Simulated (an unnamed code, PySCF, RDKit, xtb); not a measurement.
# HSeI: a search for the lowest isomer, part 2 of 2

Task: start from the formula HSeI, draw up candidate structures, narrow them down in stages, and characterise the one that lies lowest at 298.15 K.

xtb, the unnamed code and PySCF; isolated molecules. The steps go on from the part before.

### Step 14. Electronic excitations (TD-CAM-B3LYP/def2-SVPD)

An in-house driver calls PySCF's response routines at TD-CAM-B3LYP/def2-SVPD; it has no typed input.

The program printed:

```text
coarse grid: 17832 points
cycle   1  E = -2697.8185364461  dE = -3.045e+01  |g| = 3.026e+00  |ddm| = 8.964e+00
cycle   2  E = -2693.7093887561  dE =  4.109e+00  |g| = 3.308e+00  |ddm| = 9.843e+00
cycle   3  E = -2698.8602984846  dE = -5.151e+00  |g| = 1.354e+00  |ddm| = 7.522e+00
cycle   4  E = -2699.6686902834  dE = -8.084e-01  |g| = 2.913e-01  |ddm| = 2.219e+00
cycle   5  E = -2699.6871000659  dE = -1.841e-02  |g| = 1.868e-01  |ddm| = 7.500e-01
cycle   6  E = -2699.6940657678  dE = -6.966e-03  |g| = 2.516e-02  |ddm| = 2.024e-01
cycle   7  E = -2699.6943155936  dE = -2.498e-04  |g| = 6.358e-03  |ddm| = 4.616e-02
cycle   8  E = -2699.6943378924  dE = -2.230e-05  |g| = 1.517e-03  |ddm| = 1.426e-02
cycle   9  E = -2699.6943388558  dE = -9.634e-07  |g| = 5.684e-04  |ddm| = 2.766e-03
final grid: 32496 points
cycle  10  E = -2699.6943103812  dE = -1.189e-07  |g| = 4.596e-04  |ddm| = 1.595e-03
cycle  11  E = -2699.6943103983  dE = -1.717e-08  |g| = 4.857e-04  |ddm| = 1.339e-03
cycle  12  E = -2699.6943104639  dE = -6.562e-08  |g| = 5.144e-05  |ddm| = 6.467e-04
cycle  13  E = -2699.6943104651  dE = -1.119e-09  |g| = 1.471e-05  |ddm| = 7.964e-05
cycle  14  E = -2699.6943104655  dE = -4.593e-10  |g| = 3.537e-06  |ddm| = 9.245e-05
converged SCF energy = -2699.6943104655

Static polarisability (au): isotropic 64.394, principal 53.132 53.398 86.650

Singlet excitations
state   eV       nm        f      main configurations
  1   2.4305    510.1   0.00213   H->L 0.98
  2   3.6312    341.4   0.00301   H-1->L 0.98
  3   4.4997    275.5   0.00000   H-2->L 0.95
  4   5.0415    245.9   0.00195   H->L+1 0.90
  5   6.5647    188.9   0.07592   H-1->L+1 0.64, H-3->L 0.28
  6   6.6400    186.7   0.02626   H->L+2 0.61, H->L+7 0.18
  7   6.7131    184.7   0.25326   H-3->L 0.46, H-1->L+1 0.31, H-4->L 0.13
  8   6.9724    177.8   0.03792   H->L+4 0.83

Triplet excitations (Tamm-Dancoff, eV): 1.8289 3.0320 3.9115
```

The roots found:

| excited state | energy (eV) | strength |
| --- | --- | --- |
| 1 | 2.430 | 0.0021 |
| 2 | 3.631 | 0.0030 |
| 3 | 4.500 | 0.0000 |
| 4 | 5.042 | 0.0019 |
| 5 | 6.565 | 0.0759 |
| 6 | 6.640 | 0.0263 |
| 7 | 6.713 | 0.2533 |
| 8 | 6.972 | 0.0379 |

### Step 15. The cation at the same geometry (PBE0/def2-TZVPD)

input.yaml

```yaml
crystal:
  periodic: [false, false, false]
  atoms:
    - {symbol: I, position_ang: [-1.212975, -0.088875, 0.432586]}
    - {symbol: Se, position_ang: [0.383600, 0.586493, -1.378452]}
    - {symbol: H, position_ang: [1.147815, -0.668107, -1.320824]}
basis:
  gaussian:
    orbitals: def2-TZVPD
total_charge: 1
magnetization:
  spin_polarized: true
  initial_magnetization: 1
hamiltonian:
  xc: {name: PBE0}
```

The run is started by

```sh
$ dft run input.yaml --threads 1 --pin off --max-ram 2610MiB --events-out events.jsonl --progress --plain --runs-dir runs
```

The program printed:

```text
Warning: RAYON_NUM_THREADS=1 ignored (pool sized by the plan → 1); use --threads N
[... 2 set-up lines as earlier in the session ...]
  parameter a = 0.25
  parameter kappa = 0.804
  parameter beta = 0.06672455060314922
  exchange = (1 - a)*pbe_x(kappa = kappa, mu = beta*pi^2/3) + a*exact_x
  correlation = pbe_c(beta = beta)
963 factors; their error is unknown
mean field evaluation 1: about -73449.8916 eV, gradient 1.1e1 eV
mean field evaluation 2: about -73449.3474 eV, gradient 1.6e1 eV
mean field evaluation 4: about -73450.4942 eV, gradient 1.7e0 eV
mean field evaluation 8: about -73450.5144 eV, gradient 1.0e-1 eV
mean field evaluation 16: about -73451.0376 eV, gradient 2.1e-3 eV
mean field -73451.03758336 eV, -2699.2758442869 hartree, gradient 7.8e-6 eV, S^2 0.754907; 2 other end points of the search recorded, 0 dependent functions left out
reference -73451.03760585 eV, -2699.2758451135 hartree; 30, 29 occupied and 95, 96 virtual orbitals, 963 factors
Total energy: -73451.03760585 eV, -2699.2758451135 hartree
```

It took 15 s on 1 thread of Arm Neoverse N1, shared host.

Difference from the parent: 8.92 eV.

### Step 16. The anion at the same geometry (PBE0/def2-TZVPD)

input.yaml

```yaml
crystal:
  periodic: [false, false, false]
  atoms:
    - {symbol: I, position_ang: [-1.212975, -0.088875, 0.432586]}
    - {symbol: Se, position_ang: [0.383600, 0.586493, -1.378452]}
    - {symbol: H, position_ang: [1.147815, -0.668107, -1.320824]}
basis:
  gaussian: {orbitals: def2-TZVPD}
total_charge: -1
magnetization: {spin_polarized: true, initial_magnetization: 1}
hamiltonian: {xc: pbe0}
scf: {lower_state_search: "off"}
```

The run is started by

```sh
$ dft run input.yaml --threads 1 --pin off --max-ram 2610MiB --events-out events.jsonl --progress --plain --runs-dir runs
```

The program printed, shortened:

```text
Warning: RAYON_NUM_THREADS=1 ignored (pool sized by the plan → 1); use --threads N
[... 2 set-up lines as earlier in the session ...]
[...]
963 factors; their error is unknown
[...]
mean field -73460.95334908 eV, -2699.6402419562 hartree, gradient 8.2e-6 eV, S^2 0.753227; 0 other end points of the search recorded, 0 dependent functions left out
reference -73460.95338445 eV, -2699.6402432558 hartree; 31, 30 occupied and 94, 95 virtual orbitals, 963 factors
Total energy: -73460.95338445 eV, -2699.6402432558 hartree
Checks for a lower state left out: stability, starts, cluster_reference, orbital_swaps, neighbouring_geometries, increment
```

Run time: 7.8 s. Hardware: 1 thread of Arm Neoverse N1, shared host.

Parent less the species with the added electron: 0.99 eV.

### Step 17. The triplet at the same geometry (PBE0/def2-TZVPD)

input.yaml

```yaml
crystal:
  periodic: [false, false, false]
  atoms:
    - {symbol: I, position_ang: [-1.212975, -0.088875, 0.432586]}
    - {symbol: Se, position_ang: [0.383600, 0.586493, -1.378452]}
    - {symbol: H, position_ang: [1.147815, -0.668107, -1.320824]}
basis:
  gaussian:
    orbitals: def2-TZVPD
magnetization:
  spin_polarized: true
  initial_magnetization: 2
hamiltonian:
  xc: pbe0
```

The run is started by

```sh
$ dft run input.yaml --threads 1 --pin off --max-ram 2610MiB --events-out events.jsonl --progress --plain --runs-dir runs
```

The program printed, shortened:

```text
Warning: RAYON_NUM_THREADS=1 ignored (pool sized by the plan → 1); use --threads N
[... 7 set-up lines as earlier in the session ...]
963 factors; their error is unknown
mean field evaluation 1: about -73457.3392 eV, gradient 5.4e0 eV
mean field evaluation 2: about -73457.4119 eV, gradient 3.7e0 eV
mean field evaluation 4: about -73457.5049 eV, gradient 4.4e-1 eV
mean field evaluation 8: about -73457.5061 eV, gradient 3.8e-2 eV
mean field evaluation 16: about -73458.0324 eV, gradient 4.5e-4 eV
mean field -73458.03236522 eV, -2699.5328977790 hartree, gradient 3.8e-5 eV, S^2 2.008207; 1 other end points of the search recorded, 0 dependent functions left out
reference -73458.03241267 eV, -2699.5328995228 hartree; 31, 29 occupied and 94, 96 virtual orbitals, 963 factors
Total energy: -73458.03241267 eV, -2699.5328995228 hartree
```

Run time: 14 s. Hardware: 1 thread of Arm Neoverse N1, shared host.

It lies 1.93 eV above the singlet.

### Step 18. Stability of the closed-shell solution (PBE0/def2-SVP)

mol.xyz

```xyz
3
HISe
I     -1.212975    -0.088875     0.432586
Se     0.383600     0.586493    -1.378452
H      1.147815    -0.668107    -1.320824
```

run.py

```python
from pyscf import gto, dft

system = gto.M(
    atom='mol.xyz',
    ecp={'I': 'def2-svp'},
    spin=0,
    max_memory=1860,
    basis='def2-svp',
    charge=0,
    verbose=3,
)

calc0 = dft.RKS(system)
calc0.xc = 'pbe0'
calc0 = calc0.density_fit(auxbasis='def2-universal-jkfit')
calc0.grids.level = 3
calc0.max_cycle = 100
calc0.kernel()
if not calc0.converged:
    calc0 = calc0.newton().run(calc0.mo_coeff, calc0.mo_occ)

energy = calc0.e_tot
print('Final energy', energy)
mo_i, mo_e, stable_i, stable_e = calc0.stability(internal=True, external=True, return_status=True)
print('stable: internal', stable_i, 'external', stable_e)
```

The run is started by

```sh
$ OMP_NUM_THREADS=1 python run.py
```

The program printed:

```text
converged SCF energy = -2699.29569114578
Final energy -2699.2956911457754
<class 'pyscf.df.df_jk.DFRKS'> wavefunction is stable in the internal stability analysis
<class 'pyscf.df.df_jk.DFRKS'> wavefunction is stable in the real -> complex stability analysis
<class 'pyscf.df.df_jk.DFRKS'> wavefunction is stable in the RHF/RKS -> UHF/UKS stability analysis
stable: internal True external True
```

### Step 19. Results

The summary covers parts 1 to 2.

| quantity | value |
| --- | --- |
| lowest structure found | [SeH]I, singlet |
| next finalist | [SeH]I, triplet, 35.8 kcal/mol higher in G |
| share at equilibrium, among the finalists | 100.0 % |
| funnel | 3 starts, 1 minima at GFN2-xTB, 2 screening runs, 2 relaxed, 2 ranked |
| harmonic wavenumbers, lowest and highest (PBE0-D4/def2-TZVP) | 261 and 2436 cm⁻¹ |
| rotational constants, same geometry | 7.887, 0.05461, 0.05423 cm⁻¹ |
| dipole moment (PBE0/def2-TZVPD) | 0.74 D |
| HOMO energy (PBE0/def2-TZVPD) | -6.78 eV |
| LUMO energy (PBE0/def2-TZVPD) | -2.80 eV |
| HOMO–LUMO gap (PBE0/def2-TZVPD) | 3.98 eV |
| lowest excitation (TD-CAM-B3LYP/def2-SVPD) | 2.43 eV (f = 0.002) |
| strongest of the states computed, same level | 6.71 eV (f = 0.253) |
| lowest triplet excitation, same level, Tamm-Dancoff | 1.83 eV |
| vertical ionisation energy | 8.92 eV |
| vertical electron affinity | 0.99 eV |
| vertical triplet less singlet | +1.93 eV |

In words: The search ends on `[SeH]I`. Spin-orbit coupling, which matters for elements this heavy, is left out. Lowest found is not proven lowest: the search is finite, and each finalist counts with one conformer.
